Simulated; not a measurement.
# A two-dimensional sheet of GaN of the honeycomb type: a line through a two-coordinate scan, part 2 of 2

Aim: follow the energy of a two-dimensional sheet of GaN of the honeycomb type (2 atoms in the cell) along one coordinate, buckling: height of Ga1 above N2, with the other held at lattice constant a of the sheet (both vectors scaled alike) = 2.978 Å.

DFT LDA, scalar-relativistic, plane waves, PAW.

## 7. Grid point (2.978 Å, 0.571 Å)

Input file input.yaml:

```yaml
crystal:
  lattice:
    - [2.978, 0.0, 0.0]
    - [-1.489, 2.5790236525, 0.0]
    - [0.0, 0.0, 28.0]
  atoms:
    - { symbol: Ga, position: [0.3333333333, 0.6666666667, 0.5101964286] }
    - { symbol: "N", position: [0.6666666667, 0.3333333333, 0.4898035714] }
  periodic: [true, true, false]
basis:
  ecutwfc: 420
kpoints:
  mp_grid: { grid: [12, 12, 1] }
hamiltonian:
  xc: lda
  pseudopotentials: { kind: paw, paw: { folder: soft_1 } }
scf:
  occupations: { method: gaussian, width: 0.02 }
output:
  forces: true
  stress: true
  eigenvalues: true
```

Command:

```
$ dft run input.yaml --threads 1 --pin off --max-ram 3072MiB --backend cpu --events-out ev --progress --plain --runs-dir out
```

What it wrote:

```text
Warning: <dir> the record states the generating functional pbe (its physics header spells it `PBE`), which answers neither for hamiltonian.xc's functional nor for the lda family's — results may be inconsistent (PPs are generated against a specific XC)
Warning: <dir> the record states the generating functional pbe (its physics header spells it `PBE`), which answers neither for hamiltonian.xc's functional nor for the lda family's — results may be inconsistent (PPs are generated against a specific XC)
Warning: RAYON_NUM_THREADS=1 ignored (pool sized by the plan → 1); use --threads N
Engine: dft, x86_64-unknown-linux-gnu
Pseudopotentials: kind: paw
Pseudopotential: Ga, paw, valence charge 13, recommended cutoff 420 eV (normal), <dir>
Pseudopotential: N, paw, valence charge 5, recommended cutoff 420 eV (normal), <dir>
Functional definition: SPW92
  exchange = slater_x
  correlation = pw_c
Crystal: 2 atoms, lattice volume = 215.049 Å³
Basis set: ecut = 420 eV, 4077 PW (Γ)
Bands: 13, of which v1, the nominal top of the filled ones, is band 9 counted from 1 (8 counted from 0)
Symmetry: 6 space group operations
Space group: P3m1 (ITA 156), of the structure as read, at distance tolerance 6.0e-5 Å
k-points: 19 of 144 (time reversal used)
Non-local potential: Ga, projectors of the file, l = 0: 2, l = 1: 2, l = 2: 3, l = 3: 1
Non-local potential: N, projectors of the file, l = 0: 2, l = 1: 2, l = 2: 1
PAW form: soft (Blöchl's): semilocal exchange-correlation on the pseudo side does not see the compensation charge
PAW frozen core: Ga, regenerated for the run's functional, and the local potential with it (the file was generated under x = pbe(κ = 0.804, μ = 0.2195149727645171), c = pbe(β = 0.06672455060314922))
PAW frozen core: N, regenerated for the run's functional, and the local potential with it (the file was generated under x = pbe(κ = 0.804, μ = 0.2195149727645171), c = pbe(β = 0.06672455060314922))
PAW one-centre angular grid: Ga, 590 points (default); XC on 64 Gauss nodes
PAW one-centre angular grid: N, 110 points (default); XC on 64 Gauss nodes
Initial density: superposition of atomic densities (neutral atoms: chi_scale 0, normalization atom)
Initial wavefunctions: pseudopotential atomic-orbital guess
Functional: x = slater, c = lda
SCF iter   1: F=—  HF=-4083.181895 eV  |F-HF|=—  |Δ(HF+E_count)|=         —  Δρ=5.90e-2  dr2=1.30e1  ethr=3.10e-3  ⟨swp⟩=10.1  Hψ=2149  notcnv=0
preconditioner: auto → none  [insulator: Δε(μ)=3.980 eV  Ē_g=17.532 eV  σ=0.020 eV  W_gap=1.00  n_scr=16 (ndim 8)  ℏωp=10.7 eV  f_vac=0.812  D(μ)=0.00/eV (n_scr^D=0)  ε∞_Penn≈1.4]
SCF iter   2: F=—  HF=-4087.087534 eV  |F-HF|=—  |Δ(HF+E_count)|=    3.91e0  Δρ=9.41e-2  dr2=9.86e1  ethr=3.10e-3  ⟨swp⟩=7.5  Hψ=1089  notcnv=0  defer=3  recentre
preconditioner: auto → LDOS  [insulator: Δε(μ)=0.107 eV  Ē_g=13.454 eV  σ=0.020 eV  W_gap=0.52  n_scr=16 (ndim 8)  ℏωp=10.7 eV  f_vac=0.829  D(μ)=3.91/eV (n_scr^D=16)  ε∞_Penn≈1.6  β→1.0]
SCF iter   3: F=—  HF=-4080.946861 eV  |F-HF|=—  |Δ(HF+E_count)|=    6.14e0  Δρ=2.77e-2  dr2=3.41e0  ethr=3.10e-3  ⟨swp⟩=5.1  Hψ=989  notcnv=0  defer=1
SCF iter   4: F=—  HF=-4080.234781 eV  |F-HF|=—  |Δ(HF+E_count)|=   7.12e-1  Δρ=4.83e-3  dr2=1.54e-1  ethr=3.10e-3  ⟨swp⟩=4.9  Hψ=754  notcnv=0  defer=3
SCF iter   5: F=—  HF=-4080.209405 eV  |F-HF|=—  |Δ(HF+E_count)|=   2.54e-2  Δρ=2.80e-3  dr2=4.60e-2  ethr=8.53e-4  ⟨swp⟩=4.6  Hψ=766  notcnv=0
SCF iter   6: F=—  HF=-4080.197446 eV  |F-HF|=—  |Δ(HF+E_count)|=   1.20e-2  Δρ=1.09e-3  dr2=3.46e-2  ethr=2.55e-4  ⟨swp⟩=4.3  Hψ=617  notcnv=0
SCF iter   7: F=—  HF=-4080.188967 eV  |F-HF|=—  |Δ(HF+E_count)|=   8.48e-3  Δρ=7.86e-4  dr2=1.02e-2  ethr=1.92e-4  ⟨swp⟩=5.1  Hψ=524  notcnv=0
SCF iter   8: F=—  HF=-4080.186904 eV  |F-HF|=—  |Δ(HF+E_count)|=   2.06e-3  Δρ=1.91e-4  dr2=1.18e-3  ethr=5.67e-5  ⟨swp⟩=5.1  Hψ=573  notcnv=0
SCF iter   9: F=—  HF=-4080.186818 eV  |F-HF|=—  |Δ(HF+E_count)|=   8.60e-5  Δρ=8.70e-5  dr2=4.38e-5  ethr=6.56e-6  ⟨swp⟩=5.7  Hψ=629  notcnv=0  defer=1
SCF iter  10: F=—  HF=-4080.186836 eV  |F-HF|=—  |Δ(HF+E_count)|=   1.83e-5  Δρ=2.97e-5  dr2=8.81e-6  ethr=2.43e-7  ⟨swp⟩=4.4  Hψ=620  notcnv=0
SCF iter  11: F=-4080.186835 eV  HF=-4080.186835 eV  |F-HF|=7.80e-9  |Δ(HF+E_count)|=   1.02e-6  Δρ=7.15e-6  dr2=6.31e-8  ethr=5.56e-10  ⟨swp⟩=11.2  Hψ=2610  notcnv=0
SCF 1 converged in 11 iterations: F = -4080.186835 eV  dr2 = 6.31e-8
SCF converged after 11 iterations
Free energy (F): -4080.186835 eV
Harris-Foulkes:  -4080.186835 eV  (|F-HF|=7.80e-9)
Internal energy: -4080.186835 eV  (E = F + TS)
E sigma→0 (E₀):  -4080.186835 eV
Fermi energy:    -4.647182 eV
--- Per-component energies (eV) ---
  E_band       = -276.382322
  E_kinetic    = 241.286900
  E_local      = -25868.451929  (includes V_loc(G=0)·N_el)
  E_nonlocal   = -52.671994
  E_hartree    = 12984.096102
  E_xc         = -121.600284
  E_vxc        = -130.948336  (∫ρ·V_xc dr)
  E_paw        = -2035.916893  (= ΣΔE_a)
  E_vpaw       = -433.792802  (= ΣTr[D̂ρ^β])
  E_aug_tail   = 0.000581  (compensation charges beyond the density's cutoff)
  E_ewald      = 10771.262156
  E_core_change = 1.808525  (= ΣΔE_core)
  E_smearing   = -0.000000  (= −TS)
  E_closure    = -0.000000  (closes the sum)
  Σ components = -4080.186835   (vs F -4080.186835, Δ=0.00e0)
--- Forces (eV/Å), atoms counted from 1 ---
  atom   1  Ga    -0.00000000    -0.00000000    -2.16009694
  atom   2  N      0.00000000    -0.00000000     2.16016046
  max |Σ_I F_I| component: 6.35e-5 eV/Å
--- 2D stress c σ (N/m, compression-positive) ---
        9.278770      -0.000000       0.000000
        0.000000       9.278770       0.000000
        0.000000       0.000000       0.000000
  P = ½ c Tr σ = 9.2788 N/m
--- Band table (eV; the first three rows and the last of 19) ---
  k-point 0: bands = ["-21.3256", "-19.1383", "-19.1383", "-18.7515", "-18.7515", "-18.3956", "-9.6103", "-5.1786", "-5.1786", "-4.1161", "-1.6196 (-1.6607°?)", "-0.9946", "0.0862"]
  k-point 1: bands = ["-21.2591", "-19.1380", "-19.1182", "-18.7663", "-18.7501", "-18.3484", "-9.4838", "-5.7632", "-5.3256", "-3.9297", "-1.4449 (-1.4931°?)", "-0.8151", "0.2829"]
  k-point 2: bands = ["-21.0880", "-19.1229", "-19.0660", "-18.8008", "-18.7426", "-18.2026", "-9.1385", "-6.9949", "-5.7075", "-3.6016", "-0.9655 (-1.0178°?)", "-0.3246", "0.8064"]
  k-point 18: bands = ["-20.5815", "-19.0074", "-18.8762", "-18.8533", "-18.7132", "-16.1041", "-11.1494", "-9.9081", "-6.0963", "-2.1248", "1.0487", "2.9013", "5.4896"]
  ° read free of the cell's end (the report's vacuum.weakly_bound_levels)
  °? not known for the slab's own: over its row's bound_up_to_ev there, or no deeper under its free states than its continued_xc_part_ev in size
```

Run time: 12 s. Hardware: 1 thread of Intel Xeon Platinum 8259CL at 2.50GHz (Skylake/Cascade Lake), shared host; peak memory 0.42 GiB.

From the log: gap on the mesh 1.06 eV; ionisation potential 3.57 eV (top face), 6.79 eV (bottom face); electron affinity 2.51 eV (top face), 5.73 eV (bottom face).

## 8. Grid point (2.978 Å, 0.714 Å)

Changes to input.yaml since step 7:

```diff
@@ -6,4 +6,4 @@
   atoms:
-    - { symbol: Ga, position: [0.3333333333, 0.6666666667, 0.5101964286] }
-    - { symbol: "N", position: [0.6666666667, 0.3333333333, 0.4898035714] }
+    - { symbol: Ga, position: [0.3333333333, 0.6666666667, 0.51275] }
+    - { symbol: "N", position: [0.6666666667, 0.3333333333, 0.48725] }
   periodic: [true, true, false]
```

Command:

```
$ dft run input.yaml --threads 1 --pin off --max-ram 3072MiB --backend cpu --events-out ev --progress --plain --runs-dir out
```

What it wrote:

```text
[... 41 lines left out ...]
SCF 1 converged in 13 iterations: F = -4079.802910 eV  dr2 = 6.28e-8
SCF converged after 13 iterations
Free energy (F): -4079.802910 eV
Harris-Foulkes:  -4079.802910 eV  (|F-HF|=6.05e-8)
Internal energy: -4079.802910 eV  (E = F + TS)
E sigma→0 (E₀):  -4079.802910 eV
Fermi energy:    -4.783480 eV
--- Per-component energies (eV) ---
  E_band       = -275.975478
  E_kinetic    = 238.967363
  E_local      = -25735.077974  (includes V_loc(G=0)·N_el)
  E_nonlocal   = -52.912193
  E_hartree    = 12917.975052
  E_xc         = -120.868471
  E_vxc        = -130.000512  (∫ρ·V_xc dr)
  E_paw        = -2035.258937  (= ΣΔE_a)
  E_vpaw       = -432.897183  (= ΣTr[D̂ρ^β])
  E_aug_tail   = 0.000571  (compensation charges beyond the density's cutoff)
  E_ewald      = 10705.563153
  E_core_change = 1.808525  (= ΣΔE_core)
  E_smearing   = -0.000000  (= −TS)
  E_closure    = 0.000000  (closes the sum)
  Σ components = -4079.802910   (vs F -4079.802910, Δ=0.00e0)
--- Forces (eV/Å), atoms counted from 1 ---
  atom   1  Ga    -0.00000000    -0.00000000    -3.23675165
  atom   2  N      0.00000000    -0.00000000     3.23636141
  max |Σ_I F_I| component: 3.90e-4 eV/Å
--- 2D stress c σ (N/m, compression-positive) ---
        6.574868      -0.000000       0.000000
       -0.000000       6.574868       0.000000
        0.000000       0.000000       0.000000
  P = ½ c Tr σ = 6.5749 N/m
--- Band table (eV; the first three rows and the last of 19) ---
  k-point 0: bands = ["-20.9531", "-19.1448", "-19.1448", "-18.8550", "-18.8550", "-18.6079", "-9.9472", "-5.0036", "-5.0036", "-4.5640", "-1.9071 (-1.9365°?)", "-1.2687", "-0.1584"]
  k-point 1: bands = ["-20.8951", "-19.1475", "-19.1293", "-18.8690", "-18.8525", "-18.5498", "-9.8255", "-5.5743", "-5.1329", "-4.3980", "-1.7365 (-1.7696°?)", "-1.0950", "0.0320"]
  k-point 2: bands = ["-20.7528", "-19.1385", "-19.0913", "-18.8987", "-18.8408", "-18.3744", "-9.4937", "-6.7484", "-5.4705", "-4.1258", "-1.2635 (-1.2974°?)", "-0.6136", "0.5403"]
  k-point 18: bands = ["-20.4174", "-19.1030", "-18.9360", "-18.9241", "-18.8075", "-16.1798", "-10.8424", "-9.5117", "-6.2587", "-2.6978", "0.3265", "2.1266", "5.2191"]
  ° read free of the cell's end (the report's vacuum.weakly_bound_levels)
  °? not known for the slab's own: over its row's bound_up_to_ev there, or no deeper under its free states than its continued_xc_part_ev in size
```

Wall time 12 s (1 thread of Intel Xeon Platinum 8259CL at 2.50GHz (Skylake/Cascade Lake), shared host); peak memory 0.42 GiB.

Read from this run: gap on the mesh 0.44 eV (a mesh can miss band crossings, so it may be none).

## 9. The run at (2.978 Å, 0.857 Å)

Changes to input.yaml since step 8:

```diff
@@ -6,4 +6,4 @@
   atoms:
-    - { symbol: Ga, position: [0.3333333333, 0.6666666667, 0.51275] }
-    - { symbol: "N", position: [0.6666666667, 0.3333333333, 0.48725] }
+    - { symbol: Ga, position: [0.3333333333, 0.6666666667, 0.5153035714] }
+    - { symbol: "N", position: [0.6666666667, 0.3333333333, 0.4846964286] }
   periodic: [true, true, false]
```

Command:

```
$ dft run input.yaml --threads 1 --pin off --max-ram 3072MiB --backend cpu --events-out ev --progress --plain --runs-dir out
```

What it wrote:

```text
[... 42 lines left out ...]
SCF 1 converged in 14 iterations: F = -4079.261151 eV  dr2 = 5.22e-8
SCF converged after 14 iterations
Free energy (F): -4079.261151 eV
Harris-Foulkes:  -4079.261152 eV  (|F-HF|=1.77e-8)
Internal energy: -4079.260839 eV  (E = F + TS)
E sigma→0 (E₀):  -4079.260995 eV
Entropy (-TS):   -0.000312 eV (-0.156 meV/atom)
Fermi energy:    -4.911952 eV
--- Per-component energies (eV) ---
  E_band       = -277.511217
  E_kinetic    = 236.434020
  E_local      = -25579.216659  (includes V_loc(G=0)·N_el)
  E_nonlocal   = -53.249039
  E_hartree    = 12839.560478
  E_xc         = -120.009484
  E_vxc        = -128.882388  (∫ρ·V_xc dr)
  E_paw        = -2034.443113  (= ΣΔE_a)
  E_vpaw       = -431.699757  (= ΣTr[D̂ρ^β])
  E_aug_tail   = 0.000569  (compensation charges beyond the density's cutoff)
  E_ewald      = 10629.853863
  E_core_change = 1.808525  (= ΣΔE_core)
  E_smearing   = -0.000312  (= −TS)
  E_closure    = -0.000000  (closes the sum)
  Σ components = -4079.261151   (vs F -4079.261151, Δ=0.00e0)
--- Forces (eV/Å), atoms counted from 1 ---
  atom   1  Ga    -0.00000000    -0.00000000    -4.25831135
  atom   2  N      0.00000000    -0.00000000     4.25834854
  max |Σ_I F_I| component: 3.72e-5 eV/Å
--- 2D stress c σ (N/m, compression-positive) ---
        4.059677       0.000000       0.000000
        0.000000       4.059677       0.000000
        0.000000       0.000000       0.000000
  P = ½ c Tr σ = 4.0597 N/m
--- Band table (eV; the first three rows and the last of 19) ---
  k-point 0: bands = ["-20.6426", "-19.3020", "-19.3020", "-19.0912", "-19.0912", "-18.9194", "-10.4223", "-5.0659", "-4.8871", "-4.8871", "-2.1964 (-2.2044°)", "-1.4213", "-0.3325"]
  k-point 1: bands = ["-20.5970", "-19.3091", "-19.2893", "-19.1059", "-19.0885", "-18.8441", "-10.3040", "-5.4570", "-5.0009", "-4.8975", "-2.0259 (-2.0347°)", "-1.2525", "-0.1451"]
  k-point 2: bands = ["-20.4960", "-19.3064", "-19.2603", "-19.1320", "-19.0751", "-18.6270", "-9.9789", "-6.5582", "-5.2993", "-4.6801", "-1.5566 (-1.5654°)", "-0.7755", "0.3568"]
  k-point 18: bands = ["-20.3459", "-19.3113", "-19.1416", "-19.1362", "-19.0469", "-16.3533", "-10.5783", "-9.2032", "-6.5023", "-3.2793", "-0.4515", "1.3047", "4.8132"]
  ° read free of the cell's end (the report's vacuum.weakly_bound_levels)
```

Wall time 11 s (1 thread of Intel Xeon Platinum 8259CL at 2.50GHz (Skylake/Cascade Lake), shared host); peak memory 0.42 GiB.

Read from this run: work function 2.97 eV (top face), 6.86 eV (bottom face).

## 10. What came out

What follows sums up all 2 parts.

| buckling: height of Ga1 above N2 (Å) | step | energy (meV/atom) | slope (meV/atom per Å) | band gap on the k-mesh (eV) |
| --- | --- | --- | --- | --- |
| 0.000 | 3 | 0 | 0 | 2.86 |
| 0.143 | 4 | 10 | 139 | 2.64 |
| 0.286 | 5 | 43 | 339 | 2.17 |
| 0.429 | 6 | 112 | 648 | 1.63 |
| 0.571 | 7 | 233 | 1080 | 1.06 |
| 0.714 | 8 | 425 | 1618 | 0.44 |
| 0.857 | 9 | 696 | 2129 | 0.00 |
| 1.000 | – | 1017 | 2323 | 0.00 |

Energies count from the lowest point of the line. Rows without a step come from runs not printed here or follow by symmetry. Slopes come from the forces (and the stress, where the cell changes), not from differences of energies.

**Reading.** The highest point computed, at 1.000 Å, lies 1017 meV/atom above the lowest. The gap on the mesh reads zero on part of the line; semilocal functionals close small gaps early. This is one cut through a surface in two coordinates; the map's lowest point lies off it. The gap on the mesh closes on part of the grid. The final runs have no spin polarisation, so no magnetic state was tried and one may lie lower.
